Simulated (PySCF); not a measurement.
# CH7GeNOSi: core binding energies at several levels of theory, part 3 of 3

PySCF 2.14.0. Atoms count from 0.

## 9. X-ray photoelectron lines: SCAN, X2C

What the job is given:

```
{"job": {"kind": "xps", "basis": "def2-TZVP"}, "charge": 0, "multiplicity": 1}
O     -0.970832     1.489443     0.846275
C     -1.769034     0.695771     0.403089
N     -1.449216    -0.447658    -0.264018
Si     0.214919    -1.000907    -0.598731
Ge     1.811003     0.508038     0.306875
H     -2.869576     0.848799     0.511873
H     -2.242817    -1.000022    -0.573197
H      0.355236    -1.140180    -2.081789
H      0.354324    -2.371755    -0.015918
H      1.698943     0.576105     1.834917
H      1.707635     1.897142    -0.332194
H      3.199359    -0.082867    -0.045729
```

With the program's defaults for keys left out, this is: delta-SCF UKS SCAN, def2-TZVP on the ionised atom, pcseg-1 elsewhere, spin-free X2C.

Standard output:

```text
ground state, core basis on atom 0 (O), 139 functions
  cycle   1  E = -2556.19413792  |g| = 8.75e-01
  cycle   2  E = -2554.84269593  |g| = 2.51e+00
  cycle   3  E = -2556.31168636  |g| = 3.40e-01
  cycle   4  E = -2556.32903229  |g| = 2.25e-01
  cycle   5  E = -2556.34038604  |g| = 2.16e-02
  cycle   6  E = -2556.34052916  |g| = 9.23e-03
  cycle   7  E = -2556.34056718  |g| = 2.04e-03
  cycle   8  E = -2556.34056569  |g| = 7.35e-04
  cycle   9  E = -2556.34056599  |g| = 1.55e-04
  E(ground) = -2556.51108942 Eh
hole in O 1s of atom 0
  cycle   1  E = -2535.75729518  |g| = 2.14e+00
  cycle   2  E = -2535.08613335  |g| = 2.05e+00
  cycle   3  E = -2536.30460079  |g| = 7.43e-01
  cycle   4  E = -2536.40849338  |g| = 5.66e-01
  cycle   5  E = -2536.56504877  |g| = 8.47e-02
  cycle   6  E = -2536.56818405  |g| = 2.13e-02
  cycle   7  E = -2536.56850990  |g| = 5.10e-03
  cycle   8  E = -2536.56852837  |g| = 1.74e-03
  cycle   9  E = -2536.56853520  |g| = 9.35e-04
  cycle  10  E = -2536.56853759  |g| = 5.44e-04
  cycle  11  E = -2536.56853813  |g| = 3.20e-04
  E(ion) = -2536.74074022 Eh   <S^2> = 0.7650   hole on atom = 1.000   binding energy = 537.979 eV
ground state, core basis on atom 1 (C), 139 functions
  cycle   1  E = -2556.31892810  |g| = 6.80e-02
  cycle   2  E = -2556.31385922  |g| = 1.72e-01
  cycle   3  E = -2556.31977191  |g| = 9.58e-03
  cycle   4  E = -2556.31978889  |g| = 3.48e-03
  cycle   5  E = -2556.31979523  |g| = 8.96e-04
  cycle   6  E = -2556.31979200  |g| = 2.16e-04
  E(ground) = -2556.49280086 Eh
hole in C 1s of atom 1
  cycle   1  E = -2544.96742138  |g| = 1.47e+00
  cycle   2  E = -2542.62556269  |g| = 2.16e+00
  cycle   3  E = -2545.21533855  |g| = 6.51e-01
  cycle   4  E = -2545.46057329  |g| = 3.24e-01
  cycle   5  E = -2545.46144781  |g| = 3.14e-01
  cycle   6  E = -2545.47061446  |g| = 2.58e-01
  cycle   7  E = -2545.50299912  |g| = 1.87e-02
  cycle   8  E = -2545.50317790  |g| = 6.40e-03
  cycle   9  E = -2545.50321032  |g| = 1.92e-03
  cycle  10  E = -2545.50321490  |g| = 1.07e-03
  cycle  11  E = -2545.50321749  |g| = 7.73e-04
  cycle  12  E = -2545.50321827  |g| = 3.72e-04
  E(ion) = -2545.67430847 Eh   <S^2> = 0.7761   hole on atom = 1.000   binding energy = 294.386 eV
ground state, core basis on atom 2 (N), 139 functions
  cycle   1  E = -2556.32769829  |g| = 2.76e-02
  cycle   2  E = -2556.32733149  |g| = 5.07e-02
  cycle   3  E = -2556.32781008  |g| = 1.26e-02
  cycle   4  E = -2556.32784091  |g| = 4.46e-03
  cycle   5  E = -2556.32784570  |g| = 1.10e-03
  cycle   6  E = -2556.32784546  |g| = 2.99e-04
  E(ground) = -2556.49913612 Eh
hole in N 1s of atom 2
  cycle   1  E = -2540.71201888  |g| = 1.81e+00
  cycle   2  E = -2539.01801510  |g| = 2.43e+00
  cycle   3  E = -2541.04223369  |g| = 8.91e-01
  cycle   4  E = -2541.20285571  |g| = 7.07e-01
  cycle   5  E = -2541.39385418  |g| = 1.31e-01
  cycle   6  E = -2541.40296452  |g| = 3.35e-02
  cycle   7  E = -2541.40364380  |g| = 6.37e-03
  cycle   8  E = -2541.40367267  |g| = 2.04e-03
  cycle   9  E = -2541.40367843  |g| = 1.03e-03
  cycle  10  E = -2541.40368000  |g| = 2.74e-04
  E(ion) = -2541.57321757 Eh   <S^2> = 0.7650   hole on atom = 1.000   binding energy = 406.155 eV
ground state, core basis on atom 3 (Si), 141 functions
  cycle   1  E = -2556.34267790  |g| = 4.35e-02
  cycle   2  E = -2556.34269126  |g| = 3.16e-02
  cycle   3  E = -2556.34282959  |g| = 6.31e-03
  cycle   4  E = -2556.34284260  |g| = 1.90e-03
  cycle   5  E = -2556.34283872  |g| = 1.27e-03
  cycle   6  E = -2556.34284217  |g| = 3.19e-04
  E(ground) = -2556.47445815 Eh
hole in Si 1s of atom 3
  cycle   1  E = -2487.37339330  |g| = 2.95e+00
  cycle   2  E = -2486.04697424  |g| = 2.26e+00
  cycle   3  E = -2486.34509018  |g| = 1.79e+00
  cycle   4  E = -2488.22222872  |g| = 4.31e-01
  cycle   5  E = -2488.24486901  |g| = 3.92e-01
  cycle   6  E = -2488.31766345  |g| = 7.46e-02
  cycle   7  E = -2488.32024425  |g| = 2.88e-02
  cycle   8  E = -2488.32052147  |g| = 1.18e-02
  cycle   9  E = -2488.32058076  |g| = 3.09e-03
  cycle  10  E = -2488.32058624  |g| = 5.74e-04
  cycle  11  E = -2488.32058731  |g| = 1.86e-04
  E(ion) = -2488.46009319 Eh   <S^2> = 0.7521   hole on atom = 1.000   binding energy = 1850.765 eV
hole in Si 2p of atom 3
  cycle   1  E = -2552.04824719  |g| = 1.19e+00
  cycle   2  E = -2551.01792102  |g| = 1.59e+00
  cycle   3  E = -2552.00025095  |g| = 8.62e-01
  cycle   4  E = -2552.34256232  |g| = 2.67e-01
  cycle   5  E = -2552.35811260  |g| = 1.88e-01
  cycle   6  E = -2552.37523467  |g| = 2.88e-02
  cycle   7  E = -2552.37568291  |g| = 6.50e-03
  cycle   8  E = -2552.37571044  |g| = 2.24e-03
  cycle   9  E = -2552.37571071  |g| = 1.07e-03
  cycle  10  E = -2552.37571113  |g| = 2.95e-04
  E(ion) = -2552.51952551 Eh   <S^2> = 0.7515   hole on atom = 1.003   binding energy = 107.619 eV
  2p3/2 = 107.382 eV   2p1/2 = 107.994 eV
```

Wall time 56 s (1 thread of Arm Neoverse N1, shared host); peak memory 0.63 GiB.

Binding energies by hole, beside the orbital energy of the ground state; the difference holds orbital relaxation and, for a density functional, its self-interaction error:

| hole | stands for | environment | ΔSCF (eV; 2p as the shell's mean) | −ε (eV) | ⟨S²⟩ |
| --- | --- | --- | --- | --- | --- |
| O1s on O0 | O0 | amide-type carbonyl oxygen | 537.98 | 516.1 | 0.765 |
| C1s on C1 | C1 | amide carbonyl carbon | 294.39 | 276.5 | 0.776 |
| N1s on N2 | N2 | amide-type nitrogen | 406.15 | 386.7 | 0.765 |
| Si1s on Si3 | Si3 | silicon bonded to Ge, N, 2 H | 1850.77 | 1795.0 | 0.752 |
| Si2p on Si3 | Si3 | silicon bonded to Ge, N, 2 H | 107.59 | 96.9 | 0.752 |

With the spin-orbit splitting: Si3 2p3/2 107.38, 2p1/2 107.99 eV. The table gives each 2p level as the mean over the whole 2p shell (two parts 2p3/2, one part 2p1/2), which differs a little from the single hole in the log.

## 10. Core holes by ΔSCF: SCAN, non-relativistic

The job, as its differences from that of step 9:

```diff
@@ -1,2 +1,2 @@
-{"job": {"kind": "xps", "basis": "def2-TZVP"}, "charge": 0, "multiplicity": 1}
+{"job": {"kind": "xps", "x2c": false}, "charge": 0, "multiplicity": 1}
 O     -0.970832     1.489443     0.846275
```

With the program's defaults for keys left out, this is: delta-SCF UKS SCAN, pcX-2 on the ionised atom, pcseg-1 elsewhere, non-relativistic.

Standard output:

```text
ground state, core basis on atom 0 (O), 153 functions
  cycle   1  E = -2538.32368524  |g| = 8.88e-01
  cycle   2  E = -2536.98720961  |g| = 2.51e+00
  cycle   3  E = -2538.44059489  |g| = 3.55e-01
  cycle   4  E = -2538.46035956  |g| = 2.25e-01
  cycle   5  E = -2538.47164370  |g| = 2.74e-02
  cycle   6  E = -2538.47184424  |g| = 1.12e-02
  cycle   7  E = -2538.47189217  |g| = 2.15e-03
  cycle   8  E = -2538.47188821  |g| = 7.52e-04
  cycle   9  E = -2538.47189076  |g| = 1.75e-04
  E(ground) = -2538.64045028 Eh
hole in O 1s of atom 0
  cycle   1  E = -2517.90131340  |g| = 2.22e+00
  cycle   2  E = -2517.19132860  |g| = 2.29e+00
  cycle   3  E = -2518.52220719  |g| = 6.74e-01
  cycle   4  E = -2518.52915919  |g| = 6.42e-01
  cycle   5  E = -2518.73481796  |g| = 6.91e-02
  cycle   6  E = -2518.73685073  |g| = 2.26e-02
  cycle   7  E = -2518.73725125  |g| = 4.98e-03
  cycle   8  E = -2518.73727254  |g| = 2.14e-03
  cycle   9  E = -2518.73727541  |g| = 1.12e-03
  cycle  10  E = -2518.73727813  |g| = 5.76e-04
  cycle  11  E = -2518.73727718  |g| = 3.38e-04
  E(ion) = -2518.90723220 Eh   <S^2> = 0.7658   hole on atom = 1.000   binding energy = 536.968 eV
ground state, core basis on atom 1 (C), 153 functions
  cycle   1  E = -2538.44914137  |g| = 7.81e-02
  cycle   2  E = -2538.44381199  |g| = 1.77e-01
  cycle   3  E = -2538.44997537  |g| = 1.68e-02
  cycle   4  E = -2538.45001755  |g| = 9.10e-03
  cycle   5  E = -2538.45003554  |g| = 1.14e-03
  cycle   6  E = -2538.45003707  |g| = 1.95e-04
  E(ground) = -2538.62106090 Eh
hole in C 1s of atom 1
  cycle   1  E = -2527.09857638  |g| = 1.50e+00
  cycle   2  E = -2524.68189682  |g| = 2.34e+00
  cycle   3  E = -2527.41278750  |g| = 5.92e-01
  cycle   4  E = -2527.60196040  |g| = 3.39e-01
  cycle   5  E = -2527.60668042  |g| = 3.20e-01
  cycle   6  E = -2527.62357374  |g| = 2.35e-01
  cycle   7  E = -2527.65010649  |g| = 1.84e-02
  cycle   8  E = -2527.65027019  |g| = 7.37e-03
  cycle   9  E = -2527.65030275  |g| = 1.94e-03
  cycle  10  E = -2527.65030805  |g| = 1.11e-03
  cycle  11  E = -2527.65031179  |g| = 8.26e-04
  cycle  12  E = -2527.65031476  |g| = 3.85e-04
  E(ion) = -2527.81972175 Eh   <S^2> = 0.7797   hole on atom = 1.000   binding energy = 293.919 eV
ground state, core basis on atom 2 (N), 153 functions
  cycle   1  E = -2538.45902817  |g| = 5.01e-02
  cycle   2  E = -2538.45876904  |g| = 4.43e-02
  cycle   3  E = -2538.45887498  |g| = 3.72e-02
  cycle   4  E = -2538.45911536  |g| = 1.23e-02
  cycle   5  E = -2538.45915008  |g| = 1.42e-03
  cycle   6  E = -2538.45914879  |g| = 2.72e-04
  E(ground) = -2538.62841288 Eh
hole in N 1s of atom 2
  cycle   1  E = -2522.84997304  |g| = 1.87e+00
  cycle   2  E = -2521.00518910  |g| = 2.64e+00
  cycle   3  E = -2523.23232827  |g| = 8.51e-01
  cycle   4  E = -2523.31903967  |g| = 7.76e-01
  cycle   5  E = -2523.55294039  |g| = 1.27e-01
  cycle   6  E = -2523.56155415  |g| = 3.53e-02
  cycle   7  E = -2523.56234512  |g| = 6.89e-03
  cycle   8  E = -2523.56237097  |g| = 2.07e-03
  cycle   9  E = -2523.56237403  |g| = 1.07e-03
  cycle  10  E = -2523.56237479  |g| = 2.75e-04
  E(ion) = -2523.73001694 Eh   <S^2> = 0.7658   hole on atom = 1.000   binding energy = 405.406 eV
ground state, core basis on atom 3 (Si), 164 functions
  cycle   1  E = -2538.48399137  |g| = 2.59e-02
  cycle   2  E = -2538.48399664  |g| = 1.55e-02
  cycle   3  E = -2538.48403699  |g| = 6.74e-03
  cycle   4  E = -2538.48404969  |g| = 1.58e-03
  cycle   5  E = -2538.48405002  |g| = 1.03e-03
  cycle   6  E = -2538.48405112  |g| = 1.38e-04
  E(ground) = -2538.61462165 Eh
hole in Si 1s of atom 3
  cycle   1  E = -2469.70258517  |g| = 4.32e+00
  cycle   2  E = -2468.41601379  |g| = 2.60e+00
  cycle   3  E = -2468.11459699  |g| = 2.03e+00
  cycle   4  E = -2470.65183957  |g| = 4.92e-01
  cycle   5  E = -2470.66786153  |g| = 4.45e-01
  cycle   6  E = -2470.75815049  |g| = 1.12e-01
  cycle   7  E = -2470.76363304  |g| = 4.09e-02
  cycle   8  E = -2470.76417174  |g| = 1.70e-02
  cycle   9  E = -2470.76429613  |g| = 4.43e-03
  cycle  10  E = -2470.76430703  |g| = 7.60e-04
  cycle  11  E = -2470.76430729  |g| = 2.07e-04
  E(ion) = -2470.90158779 Eh   <S^2> = 0.7524   hole on atom = 1.000   binding energy = 1842.566 eV
hole in Si 2p of atom 3
  cycle   1  E = -2534.19348241  |g| = 1.23e+00
  cycle   2  E = -2533.19318888  |g| = 1.64e+00
  cycle   3  E = -2534.15721857  |g| = 8.58e-01
  cycle   4  E = -2534.49436201  |g| = 2.65e-01
  cycle   5  E = -2534.50861197  |g| = 1.88e-01
  cycle   6  E = -2534.52557516  |g| = 2.84e-02
  cycle   7  E = -2534.52600210  |g| = 7.71e-03
  cycle   8  E = -2534.52603757  |g| = 2.21e-03
  cycle   9  E = -2534.52604312  |g| = 1.12e-03
  cycle  10  E = -2534.52604280  |g| = 4.55e-04
  E(ion) = -2534.66764327 Eh   <S^2> = 0.7518   hole on atom = 1.002   binding energy = 107.403 eV
  2p3/2 = 107.165 eV   2p1/2 = 107.782 eV
```

Wall time 57 s (1 thread of Arm Neoverse N1, shared host); peak memory 0.63 GiB.

Binding energies by hole, beside the orbital energy of the ground state; the difference holds orbital relaxation and, for a density functional, its self-interaction error:

| hole | stands for | environment | ΔSCF (eV; 2p as the shell's mean) | −ε (eV) | ⟨S²⟩ |
| --- | --- | --- | --- | --- | --- |
| O1s on O0 | O0 | amide-type carbonyl oxygen | 536.97 | 515.8 | 0.766 |
| C1s on C1 | C1 | amide carbonyl carbon | 293.92 | 276.6 | 0.780 |
| N1s on N2 | N2 | amide-type nitrogen | 405.41 | 386.6 | 0.766 |
| Si1s on Si3 | Si3 | silicon bonded to Ge, N, 2 H | 1842.57 | 1789.8 | 0.752 |
| Si2p on Si3 | Si3 | silicon bonded to Ge, N, 2 H | 107.37 | 96.8 | 0.752 |

With the spin-orbit splitting: Si3 2p3/2 107.16, 2p1/2 107.78 eV. The table gives each 2p level as the mean over the whole 2p shell (two parts 2p3/2, one part 2p1/2), which differs a little from the single hole in the log.

## 11. Summary of results

This closing draws on all 3 parts.

| quantity | value |
| --- | --- |
| rotational constants (main isotopes) | 3.85, 1.60, 1.16 GHz |
| O1s binding energies, SCAN/pcX-2 | O0 537.34 eV |
| C1s binding energies, SCAN/pcX-2 | C1 294.01 eV |
| N1s binding energies, SCAN/pcX-2 | N2 405.61 eV |
| Si1s binding energies, SCAN/pcX-2 | Si3 1846.92 eV |
| Si2p binding energies, SCAN/pcX-2 | Si3 107.33 eV |
| O1s binding energies, B3LYP/pcX-2 | O0 537.16 eV |
| C1s binding energies, B3LYP/pcX-2 | C1 294.17 eV |
| N1s binding energies, B3LYP/pcX-2 | N2 405.49 eV |
| Si1s binding energies, B3LYP/pcX-2 | Si3 1845.55 eV |
| Si2p binding energies, B3LYP/pcX-2 | Si3 107.29 eV |
| O1s binding energies, PBE0/pcX-2 | O0 536.64 eV |
| C1s binding energies, PBE0/pcX-2 | C1 293.60 eV |
| N1s binding energies, PBE0/pcX-2 | N2 405.05 eV |
| Si1s binding energies, PBE0/pcX-2 | Si3 1844.74 eV |
| Si2p binding energies, PBE0/pcX-2 | Si3 106.98 eV |
| O1s binding energies, PBE/pcX-2 | O0 536.37 eV |
| C1s binding energies, PBE/pcX-2 | C1 292.84 eV |
| N1s binding energies, PBE/pcX-2 | N2 404.68 eV |
| Si1s binding energies, PBE/pcX-2 | Si3 1843.56 eV |
| Si2p binding energies, PBE/pcX-2 | Si3 106.62 eV |
| O1s binding energies, HF/pcX-2 | O0 536.68 eV |
| C1s binding energies, HF/pcX-2 | C1 294.97 eV |
| N1s binding energies, HF/pcX-2 | N2 405.24 eV |
| Si1s binding energies, HF/pcX-2 | Si3 1847.84 eV |
| Si2p binding energies, HF/pcX-2 | Si3 106.80 eV |
| O1s binding energies, SCAN/pcX-1 | O0 537.42 eV |
| C1s binding energies, SCAN/pcX-1 | C1 294.06 eV |
| N1s binding energies, SCAN/pcX-1 | N2 405.65 eV |
| Si1s binding energies, SCAN/pcX-1 | Si3 1846.99 eV |
| Si2p binding energies, SCAN/pcX-1 | Si3 107.51 eV |
| O1s binding energies, SCAN/def2-TZVP | O0 537.98 eV |
| C1s binding energies, SCAN/def2-TZVP | C1 294.39 eV |
| N1s binding energies, SCAN/def2-TZVP | N2 406.15 eV |
| Si1s binding energies, SCAN/def2-TZVP | Si3 1850.77 eV |
| Si2p binding energies, SCAN/def2-TZVP | Si3 107.59 eV |
| O1s binding energies, SCAN/pcX-2, non-relativistic | O0 536.97 eV |
| C1s binding energies, SCAN/pcX-2, non-relativistic | C1 293.92 eV |
| N1s binding energies, SCAN/pcX-2, non-relativistic | N2 405.41 eV |
| Si1s binding energies, SCAN/pcX-2, non-relativistic | Si3 1842.57 eV |
| Si2p binding energies, SCAN/pcX-2, non-relativistic | Si3 107.37 eV |

In words: Over 8 steps the energy fell by 0.301 eV; of the close pairs, Si3–Ge4 changed most, 2.290 to 2.376 Å. No frequency check was run at this level, so the end point may be a saddle.
